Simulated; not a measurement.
# HoAuCl4: one candidate of a structure search, part 4 of 4

Where does this trial cell of HoAuCl4 go when cell and atoms are let free?

DFT PBE, scalar-relativistic, plane waves, PAW; 4f electrons in the core of a trivalent norm-conserving potential.

### 7 Full relaxation

The end of the coarse run is made exact in the group found at a tolerance of 0.06 Å and reduced to its primitive cell.

input.yaml

```yaml
crystal:
  lattice:
    - [4.8461638107, 0.0, 0.0]
    - [-2.4230819054, 4.196900971, 0.0]
    - [0.0, 0.0, 6.4844853569]
  atoms:
    - { symbol: Ho, position: [0.0, 0.0, 0.5] }
    - { symbol: Au, position: [0.0, 0.0, 0.0] }
    - { symbol: Cl, position: [0.3333333333, 0.6666666667, 0.7330218201] }
    - { symbol: Cl, position: [0.3333333333, 0.6666666667, 0.2669781799] }
    - { symbol: Cl, position: [0.6666666667, 0.3333333333, 0.2669781799] }
    - { symbol: Cl, position: [0.6666666667, 0.3333333333, 0.7330218201] }
basis:
  ecutwfc: 690
kpoints:
  mp_grid: { grid: [12, 12, 6] }
hamiltonian:
  xc: pbe
  pseudopotentials:
    kind: paw
    paw: { Ho: "pseudopotentials/pbe/nc/lanthanide_3plus/Ho.nc.paw" }
scf:
  occupations: { method: gaussian, width: 0.1 }
output:
  forces: true
  stress: true
  eigenvalues: true
relax:
  adjacent_minimum: "off"
  f_tol: 0.01
  max_steps: 80
  cell: { stress_tol: 0.05 }
```

Run with:

```
dft run input.yaml --threads 1 --pin off --max-ram 2560MiB --backend cpu --events-out ev --progress --plain --runs-dir out
```

The log of the run:

```text
Warning: RAYON_NUM_THREADS=1 ignored (pool sized by the plan → 1); use --threads N
Ho: read from a norm-conserving record beside PAW files; such a site has no one-centre terms, and under a hybrid no exact exchange with its core (scaled_semilocal), whatever hamiltonian.pseudopotentials.frozen_core_exchange says
Engine: dft, aarch64-unknown-linux-gnu
Pseudopotentials: kind: paw
Pseudopotential: Ho, nc, valence charge 11, recommended cutoff 680.284656 eV (normal), <dir>
Pseudopotential: Au, paw, valence charge 19, recommended cutoff 420 eV (normal), Au.paw
Pseudopotential: Cl, paw, valence charge 7, recommended cutoff 420 eV (normal), Cl.paw
Functional definition: PBE
  parameter kappa = 0.804
  parameter beta = 0.06672455060314922
  exchange = pbe_x(kappa = kappa, mu = beta*pi^2/3)
  correlation = pbe_c(beta = beta)
Crystal: 6 atoms, lattice volume = 131.887 Å³
Basis set: ecut = 690 eV, 5421 PW (Γ), exchange–correlation on 90×90×120 points (8 copies of the dense FFT grid, shifted against one another)
Bands: 35, of which v1, the nominal top of the filled ones, is band 29 counted from 1 (28 counted from 0)
Symmetry: 24 space group operations
Space group: P6/mmm (ITA 191), of the structure as read, at distance tolerance 5.1e-5 Å
k-points: 76 of 864
Non-local potential: Ho, projectors of the file, l = 0: 2, l = 1: 2, l = 2: 2, l = 3: 1
Non-local potential: Au, projectors of the file, l = 0: 3, l = 1: 2, l = 2: 2, l = 3: 1
Non-local potential: Cl, projectors of the file, l = 0: 2, l = 1: 2, l = 2: 2
PAW form: soft (Blöchl's): semilocal exchange-correlation on the pseudo side does not see the compensation charge
PAW one-centre angular grid: Au, 590 points (default); XC on 64 Gauss nodes
PAW one-centre angular grid: Cl, 110 points (default); XC on 64 Gauss nodes
Initial density: superposition of atomic densities (chi_scale 0.1, normalization cell, long waves kept (reshape's long-wave potential 0.06 eV rms))
Initial wavefunctions: pseudopotential atomic-orbital guess
Functional: x = pbe(κ = 0.804, μ = 0.2195149727645171), c = pbe(β = 0.06672455060314922)
SCF iter   1: F=—  HF=-18673.101737 eV  |F-HF|=—  |Δ(HF+E_count)|=         —  Δρ=4.01e-2  dr2=5.92e0  ethr=3.10e-3  ⟨swp⟩=6.2  Hψ=9622  notcnv=0
preconditioner: auto → Kerker (q_TF=auto, 2.379 Å⁻¹)  [metal: Δε(μ)=0.002 eV  Ē_g=6.608 eV  σ=0.100 eV  W_gap=0.01  n_scr=22 (ndim 8)  ℏωp=21.0 eV  f_vac=0.000  D(μ)=4.12/eV (n_scr^D=22)]
SCF iter   2: F=—  HF=-18672.241571 eV  |F-HF|=—  |Δ(HF+E_count)|=   8.60e-1  Δρ=1.80e-2  dr2=1.42e0  ethr=3.10e-3  ⟨swp⟩=3.0  Hψ=4134  notcnv=0  defer=80
SCF iter   3: F=—  HF=-18671.957588 eV  |F-HF|=—  |Δ(HF+E_count)|=   2.84e-1  Δρ=4.63e-3  dr2=1.54e-1  ethr=2.45e-3  ⟨swp⟩=3.2  Hψ=4950  notcnv=0  defer=81
SCF iter   4: F=—  HF=-18671.927493 eV  |F-HF|=—  |Δ(HF+E_count)|=   3.01e-2  Δρ=1.82e-3  dr2=1.18e-2  ethr=2.65e-4  ⟨swp⟩=3.0  Hψ=5162  notcnv=0  defer=85
SCF iter   5: F=—  HF=-18671.927200 eV  |F-HF|=—  |Δ(HF+E_count)|=   2.94e-4  Δρ=5.59e-4  dr2=9.53e-4  ethr=2.04e-5  ⟨swp⟩=2.1  Hψ=4358  notcnv=0  defer=84
SCF iter   6: F=—  HF=-18671.927605 eV  |F-HF|=—  |Δ(HF+E_count)|=   4.05e-4  Δρ=1.53e-4  dr2=4.59e-5  ethr=1.64e-6  ⟨swp⟩=2.0  Hψ=4053  notcnv=0  defer=83
SCF iter   7: F=—  HF=-18671.927641 eV  |F-HF|=—  |Δ(HF+E_count)|=   3.62e-5  Δρ=5.89e-5  dr2=5.23e-6  ethr=7.92e-8  ⟨swp⟩=2.1  Hψ=4312  notcnv=0  defer=82
SCF iter   8: F=—  HF=-18671.927643 eV  |F-HF|=—  |Δ(HF+E_count)|=   2.08e-6  Δρ=1.58e-5  dr2=3.84e-7  ethr=9.02e-9  ⟨swp⟩=2.0  Hψ=4640  notcnv=0  defer=82
SCF iter   9: F=-18671.927643 eV  HF=-18671.927643 eV  |F-HF|=3.66e-9  |Δ(HF+E_count)|=   1.18e-7  Δρ=3.42e-6  dr2=2.11e-8  ethr=1.72e-10  ⟨swp⟩=12.0  Hψ=13451  notcnv=0
SCF 1 converged in 9 iterations: F = -18671.927643 eV  dr2 = 2.11e-8
relax step   1: F+E_penalty+E_count = -18671.92764297 eV  Δ(F+E_penalty+E_count) = +0.000e0 eV  max|allowed force component| = 4.048e-3 eV/Å  Δτ_max = 0.0000 Å  P = -0.052 GPa  Ω = 131.887 Å³  (9 SCF iters, dr2 threshold 1.00e-7 eV, accepted)
Crystal: 6 atoms, lattice volume = 131.842 Å³
Initial density: handed on by an earlier stage of this run
Initial wavefunctions: those handed on with the density
iter 1 solved again at ethr=2.38e-7 eV; its pass at ethr=3.10e-3 eV (dr2=1.38e-4 eV) is discarded
SCF iter   1: F=—  HF=-18671.927835 eV  |F-HF|=—  |Δ(HF+E_count)|=         —  Δρ=2.69e-4  dr2=1.27e-4  ethr=2.38e-7  ⟨swp⟩=3.5  Hψ=13650  notcnv=0
preconditioner: auto → Kerker (q_TF=auto, 2.379 Å⁻¹)  [metal: Δε(μ)=0.007 eV  Ē_g=7.747 eV  σ=0.100 eV  W_gap=0.04  n_scr=22 (ndim 8)  ℏωp=21.0 eV  f_vac=0.001  D(μ)=3.53/eV (n_scr^D=22)]
SCF iter   2: F=—  HF=-18671.927812 eV  |F-HF|=—  |Δ(HF+E_count)|=   2.33e-5  Δρ=1.30e-4  dr2=2.79e-5  ethr=2.19e-7  ⟨swp⟩=1.7  Hψ=2979  notcnv=0
SCF iter   3: F=—  HF=-18671.927828 eV  |F-HF|=—  |Δ(HF+E_count)|=   1.66e-5  Δρ=3.77e-5  dr2=2.58e-6  ethr=4.80e-8  ⟨swp⟩=2.2  Hψ=4043  notcnv=0
SCF iter   4: F=—  HF=-18671.927828 eV  |F-HF|=—  |Δ(HF+E_count)|=   9.15e-8  Δρ=8.25e-6  dr2=1.75e-7  ethr=4.45e-9  ⟨swp⟩=2.5  Hψ=4653  notcnv=0
iter 5 did not close the SCF: its close was put off for the readings that it lacked (scf_convergence_deferred on its scf_iter line)
SCF iter   5: F=-18671.927828 eV  HF=-18671.927828 eV  |F-HF|=1.81e-8  |Δ(HF+E_count)|=   7.52e-9  Δρ=2.38e-6  dr2=2.61e-8  ethr=3.02e-10  ⟨swp⟩=2.4  Hψ=4632  notcnv=0
SCF iter   6: F=-18671.927828 eV  HF=-18671.927828 eV  |F-HF|=4.40e-10  |Δ(HF+E_count)|=  8.91e-10  Δρ=7.31e-7  dr2=1.62e-9  ethr=4.50e-11  ⟨swp⟩=3.4  Hψ=10238  notcnv=0
SCF 2 converged in 6 iterations: F = -18671.927828 eV  dr2 = 1.62e-9
relax step   2: F+E_penalty+E_count = -18671.92782807 eV  Δ(F+E_penalty+E_count) = -1.851e-4 eV  max|allowed force component| = 1.860e-3 eV/Å  Δτ_max = 0.0029 Å  P = +0.021 GPa  Ω = 131.842 Å³  energy of the carried Pulay correction = +6.583e-7 eV  (6 SCF iters, dr2 threshold 5.10e-8 eV, accepted)
Crystal: 6 atoms, lattice volume = 131.857 Å³
Basis set: ecut = 690 eV, 5397 PW (Γ), exchange–correlation on 90×90×120 points (8 copies of the dense FFT grid, shifted against one another)
iter 1 solved again at ethr=1.49e-8 eV; its pass at ethr=3.10e-3 eV (dr2=8.62e-6 eV) is discarded
SCF iter   1: F=—  HF=-18671.927871 eV  |F-HF|=—  |Δ(HF+E_count)|=         —  Δρ=6.76e-5  dr2=6.94e-6  ethr=1.49e-8  ⟨swp⟩=3.7  Hψ=13730  notcnv=0
preconditioner: auto → Kerker (q_TF=auto, 2.379 Å⁻¹)  [metal: Δε(μ)=0.010 eV  Ē_g=7.747 eV  σ=0.100 eV  W_gap=0.06  n_scr=22 (ndim 8)  ℏωp=21.0 eV  f_vac=0.001  D(μ)=3.52/eV (n_scr^D=22)]
SCF iter   2: F=—  HF=-18671.927869 eV  |F-HF|=—  |Δ(HF+E_count)|=   2.12e-6  Δρ=3.51e-5  dr2=2.30e-6  ethr=1.20e-8  ⟨swp⟩=2.1  Hψ=3427  notcnv=0
SCF iter   3: F=—  HF=-18671.927869 eV  |F-HF|=—  |Δ(HF+E_count)|=   3.99e-7  Δρ=9.53e-6  dr2=3.68e-7  ethr=3.97e-9  ⟨swp⟩=2.7  Hψ=4464  notcnv=0
SCF iter   4: F=—  HF=-18671.927868 eV  |F-HF|=—  |Δ(HF+E_count)|=   5.29e-8  Δρ=2.64e-6  dr2=3.53e-8  ethr=6.35e-10  ⟨swp⟩=2.4  Hψ=4147  notcnv=0
iter 5 did not close the SCF: its close was put off for the readings that it lacked (scf_convergence_deferred on its scf_iter line)
SCF iter   5: F=-18671.927868 eV  HF=-18671.927868 eV  |F-HF|=7.28e-11  |Δ(HF+E_count)|=  7.75e-10  Δρ=8.19e-7  dr2=2.20e-9  ethr=6.08e-11  ⟨swp⟩=2.2  Hψ=4250  notcnv=0
SCF iter   6: F=-18671.927868 eV  HF=-18671.927868 eV  |F-HF|=1.46e-11  |Δ(HF+E_count)|=  9.50e-10  Δρ=2.83e-7  dr2=1.75e-10  ethr=3.79e-12  ⟨swp⟩=3.1  Hψ=9502  notcnv=0
SCF 3 converged in 6 iterations: F = -18671.927868 eV  dr2 = 1.75e-10
relax step   3: F+E_penalty+E_count = -18671.92786847 eV  Δ(F+E_penalty+E_count) = -4.040e-5 eV  max|allowed force component| = 1.741e-3 eV/Å  Δτ_max = 0.0002 Å  P = +0.002 GPa  Ω = 131.857 Å³  energy of the carried Pulay correction = +4.297e-7 eV  (6 SCF iters, dr2 threshold 1.18e-8 eV, accepted)
Initial wavefunctions: pseudopotential atomic-orbital guess (no wavefunctions were taken with the density)
iter 1 solved again at ethr=1.10e-7 eV; its pass at ethr=3.10e-3 eV (dr2=6.37e-5 eV) is discarded
SCF iter   1: F=—  HF=-18671.927821 eV  |F-HF|=—  |Δ(HF+E_count)|=         —  Δρ=2.97e-5  dr2=1.55e-8  ethr=1.10e-7  ⟨swp⟩=4.1  Hψ=18466  notcnv=0
eigensolver tolerance schedule: the retry pair's looser diagonalisation over-reported the residual by 4096.92 of it (diagonalisation noise at 0.17 of the residual, at the tolerance the schedule requests for it); recorded, not acted on — ethr = c·dr2/N_el stays at c = 1.0e-1
preconditioner: auto → Kerker (q_TF=auto, 2.379 Å⁻¹)  [metal: Δε(μ)=0.010 eV  Ē_g=7.746 eV  σ=0.100 eV  W_gap=0.06  n_scr=22 (ndim 8)  ℏωp=21.0 eV  f_vac=0.001  D(μ)=3.52/eV (n_scr^D=22)]
SCF iter   2: F=—  HF=-18671.927862 eV  |F-HF|=—  |Δ(HF+E_count)|=   4.08e-5  Δρ=1.50e-5  dr2=3.89e-9  ethr=2.68e-11  ⟨swp⟩=3.9  Hψ=6989  notcnv=0
SCF iter   3: F=—  HF=-18671.927868 eV  |F-HF|=—  |Δ(HF+E_count)|=   6.30e-6  Δρ=9.39e-7  dr2=8.68e-11  ethr=6.71e-12  ⟨swp⟩=2.0  Hψ=4438  notcnv=0
iter 4 did not close the SCF: its close was put off for the readings that it lacked (scf_convergence_deferred on its scf_iter line)
SCF iter   4: F=-18671.927868 eV  HF=-18671.927868 eV  |F-HF|=0.00e0  |Δ(HF+E_count)|=   2.27e-8  Δρ=1.35e-7  dr2=2.39e-11  ethr=1.00e-12  ⟨swp⟩=1.7  Hψ=2776  notcnv=0
iter 5 did not close the SCF: its close was put off for the readings that it lacked (scf_convergence_deferred on its scf_iter line)
SCF iter   5: F=-18671.927868 eV  HF=-18671.927868 eV  |F-HF|=7.28e-12  |Δ(HF+E_count)|=  1.09e-11  Δρ=4.57e-8  dr2=6.87e-12  ethr=1.00e-12  ⟨swp⟩=1.1  Hψ=2670  notcnv=0
iter 6 did not close the SCF: its close was put off for the readings that it lacked (scf_convergence_deferred on its scf_iter line)
SCF iter   6: F=-18671.927868 eV  HF=-18671.927868 eV  |F-HF|=0.00e0  |Δ(HF+E_count)|=  3.64e-12  Δρ=2.17e-8  dr2=6.87e-13  ethr=1.00e-12  ⟨swp⟩=1.3  Hψ=2682  notcnv=0
iter 7 did not close the SCF: its close was put off for the readings that it lacked (scf_convergence_deferred on its scf_iter line)
SCF iter   7: F=-18671.927868 eV  HF=-18671.927868 eV  |F-HF|=1.09e-11  |Δ(HF+E_count)|=  3.64e-12  Δρ=5.46e-9  dr2=3.70e-14  ethr=1.00e-12  ⟨swp⟩=1.2  Hψ=2676  notcnv=0
SCF iter   8: F=-18671.927868 eV  HF=-18671.927868 eV  |F-HF|=3.64e-12  |Δ(HF+E_count)|=  1.09e-11  Δρ=1.12e-9  dr2=1.73e-15  ethr=1.00e-12  ⟨swp⟩=2.5  Hψ=6610  notcnv=0
SCF 4 converged in 8 iterations: F = -18671.927868 eV  dr2 = 1.73e-15
relax step   4: F+E_penalty+E_count = -18671.92786847 eV  Δ(F+E_penalty+E_count) = +4.500e-9 eV  max|allowed force component| = 1.741e-3 eV/Å  Δτ_max = 0.0000 Å  P = +0.002 GPa  Ω = 131.857 Å³  stress off target by 8.98e-3 GPa  SCF on the basis re-selected at this cell (its energy is not comparable with the rows above)  (8 SCF iters)
basis re-selected at this cell: Δ(F+E_penalty+E_count) = +4.500e-9 eV, ΔP = -0.000 GPa vs the last step (what re-selecting the basis moved, of the pressure what is left beyond the Pulay correction that the steps carried, after the strain that the cell walked since its last selection, with what the two solves' SCF thresholds leave and, on support functions, any second-order correction that the steps lacked; it is no measure of the basis error at this ecutwfc). This SCF's stress stands 8.98e-3 GPa from its target on what of the cell is left free (relax.cell.stress_tol is 5.00e-2 GPa) and its largest allowed force component is 1.74e-3 eV/Å (relax.f_tol is 1.00e-2 eV/Å): within both
SCF converged after 8 iterations
Free energy (F): -18671.927868 eV
Harris-Foulkes:  -18671.927868 eV  (|F-HF|=3.64e-12)
Internal energy: -18671.910267 eV  (E = F + TS)
E sigma→0 (E₀):  -18671.919068 eV
Entropy (-TS):   -0.017601 eV (-2.934 meV/atom)
Fermi energy:    7.742347 eV
--- Per-component energies (eV) ---
  E_band       = -546.975762
  E_kinetic    = 1539.905651
  E_local      = -4071.626302  (includes V_loc(G=0)·N_el)
  E_nonlocal   = 206.484725
  E_hartree    = 1545.972663
  E_xc         = -954.421034
  E_vxc        = -962.242524  (∫ρ·V_xc dr)
  E_paw        = -12345.234503  (= ΣΔE_a)
  E_vpaw       = -351.442715  (= ΣTr[D̂ρ^β])
  E_aug_tail   = 0.000078  (compensation charges beyond the density's cutoff)
  E_ewald      = -4592.991544
  E_smearing   = -0.017601  (= −TS)
  E_closure    = 0.000000  (closes the sum)
  Σ components = -18671.927868   (vs F -18671.927868, Δ=0.00e0)
--- Forces (eV/Å), atoms counted from 1 ---
  atom   1  Ho    -0.00000000     0.00000000     0.00000000
  atom   2  Au     0.00000000     0.00000000     0.00000000
  atom   3  Cl    -0.00000000    -0.00000000     0.00174144
  atom   4  Cl    -0.00000000    -0.00000000    -0.00174144
  atom   5  Cl     0.00000000     0.00000000    -0.00174144
  atom   6  Cl     0.00000000     0.00000000     0.00174144
  max |Σ_I F_I| component: 4.63e-17 eV/Å
--- Stress (GPa, compression-positive) ---
       -0.000791       0.000000       0.000000
        0.000000      -0.000791       0.000000
        0.000000       0.000000       0.008981
  P = ⅓ Tr σ = 0.0025 GPa (0.025 kbar)
--- Band table (eV; the first three rows and the last of 76) ---
  k-point 0: bands = ["-96.0430", "-47.6843", "-47.4822", "-47.4822", "-42.7312", "-17.3826", "-17.3095", "-17.3095", "-7.9678", "-7.2814", "-5.8448", "-5.3459", "2.3722", "2.9445", "2.9445", "3.9694", "3.9694", "4.5282", "4.6056", "4.6056", "5.1087", "5.6660", "5.6660", "5.9560", "5.9560", "6.1422", "6.8536", "6.8536", "7.2671", "7.5334", "10.9204", "10.9204", "11.4409", "11.6942", "11.6942"]
  k-point 1: bands = ["-96.0430", "-47.6843", "-47.4822", "-47.4822", "-42.7312", "-17.3833", "-17.3095", "-17.3095", "-7.9396", "-7.3179", "-5.8251", "-5.3700", "2.5382", "2.9894", "2.9894", "3.8810", "3.8810", "4.6195", "4.6361", "4.6361", "5.2213", "5.6520", "5.7119", "5.7119", "5.9091", "5.9091", "6.8584", "6.8584", "7.3683", "7.5781", "10.6706", "10.9423", "10.9423", "11.6768", "11.6768"]
  k-point 2: bands = ["-96.0430", "-47.6843", "-47.4822", "-47.4822", "-42.7312", "-17.3847", "-17.3096", "-17.3096", "-7.8707", "-7.4032", "-5.7778", "-5.4259", "3.0021", "3.1109", "3.1109", "3.6809", "3.6809", "4.6676", "4.7039", "4.7039", "4.9538", "5.5116", "5.7954", "5.7954", "5.8094", "5.8094", "6.8675", "6.8675", "6.9773", "8.0271", "9.5127", "10.9871", "10.9871", "11.6425", "11.6425"]
  k-point 75: bands = ["-96.0430", "-47.6843", "-47.4822", "-47.4822", "-42.7309", "-17.3793", "-17.3240", "-17.3240", "-6.8702", "-6.8702", "-6.5954", "-6.5954", "2.2635", "2.5332", "4.2806", "4.2806", "4.7227", "4.7227", "4.8501", "4.8501", "5.0572", "5.1937", "5.1937", "6.0434", "6.0434", "6.1810", "6.1810", "7.6598", "7.8648", "7.9701", "9.1082", "11.1732", "11.1732", "11.3352", "11.4384"]
--- Relaxed structure (3 steps of the walk, 3 accepted, 1 SCFs on fresh bases) ---
  F+E_penalty+E_count = -18671.92786847 eV   max|allowed force component| = 1.741e-3 eV/Å   (the final SCF, on the basis selected at the relaxed cell)
  cell:  # Å, volume = 131.8575 Å³
    - [4.841441766583581, 2.8839304232717697e-11, -3.2087990163444953e-34]
    - [-2.420720883316766, 4.1928115607899725, 1.07508494365743e-34]
    - [-3.884671020708622e-34, -8.178254780439204e-35, 6.495682269403739]
  atoms:
    - { symbol: Ho, position: [1.113263449131164e-34, 6.803731259193058e-35, 0.4999999999999999] }
    - { symbol: Au, position: [1.2358115590257647e-34, 5.752100666416958e-35, 2.229325562604755e-20] }
    - { symbol: Cl, position: [0.3333333333333333, 0.6666666666666666, 0.7326055456677394] }
    - { symbol: Cl, position: [0.3333333333333333, 0.6666666666666666, 0.26739445433226045] }
    - { symbol: Cl, position: [0.6666666666666665, 0.33333333333333337, 0.26739445433226045] }
    - { symbol: Cl, position: [0.6666666666666665, 0.33333333333333337, 0.7326055456677394] }
```

Wall time 2.8 min (1 thread of Arm Neoverse V1, shared host); peak memory 0.8 GiB.

The steps of the relaxation:

```csv
step,energy from step 1 (eV/cell),largest force component (eV/Å),pressure (GPa),volume (Å³)
1,0.0000,0.0040,-0.05,131.89
2,-0.0002,0.0019,0.02,131.84
3,-0.0002,0.0017,0.00,131.86
4,-0.0002,0.0017,0.00,131.86
```

Step 1 is the start. Step 4 repeats the geometry before it on a plane-wave basis chosen anew for that cell, so its energy need not be comparable with the rows above.

|  | before | after | change |
| --- | --- | --- | --- |
| a (Å) | 4.846 | 4.841 | -0.1 % |
| b (Å) | 4.846 | 4.841 | -0.1 % |
| c (Å) | 6.484 | 6.496 | +0.2 % |
| volume (Å³/atom) | 21.98 | 21.98 | 0.0 % |
| shortest distance (Å) | 2.798 | 2.795 | -0.1 % |
| space group (0.01 Å) | P6/mmm | P6/mmm | same |

The run keeps the 24 symmetry operations of the start, so it could not have lowered the symmetry.

### 8 Summary of results

This closing draws on all 4 parts. Changes of volume or cell count from the first structure of part 1.

| quantity | value |
| --- | --- |
| symmetry at the end (tolerance 0.05 Å) | space group P6/mmm (No. 191) |
| conventional cell | a = 4.841 Å, b = 4.841 Å, c = 6.496 Å, α = 90.00°, β = 90.00°, γ = 120.00° |
| volume | 21.98 Å³/atom |
| energy over the elements (uncorrected; H, N, O, F and Cl as molecules) | -0.57 eV/atom |
| gap on the mesh | none (metal) |

The space group P6/mmm (No. 191) is kept, and the volume per atom shrinks by 22.5 % from the first guess. It lies below the elements, which doesn't yet make it stable: competing phases were not computed in this session. No finished test with a distortion of lower symmetry is shown, so the end may be a saddle point. Spin-orbit coupling is left out for Au, Ho. The lanthanide's 4f electrons sit in the core of its potential, so it is trivalent by construction and shows no f bands or moments. Other magnetic orders were not searched.

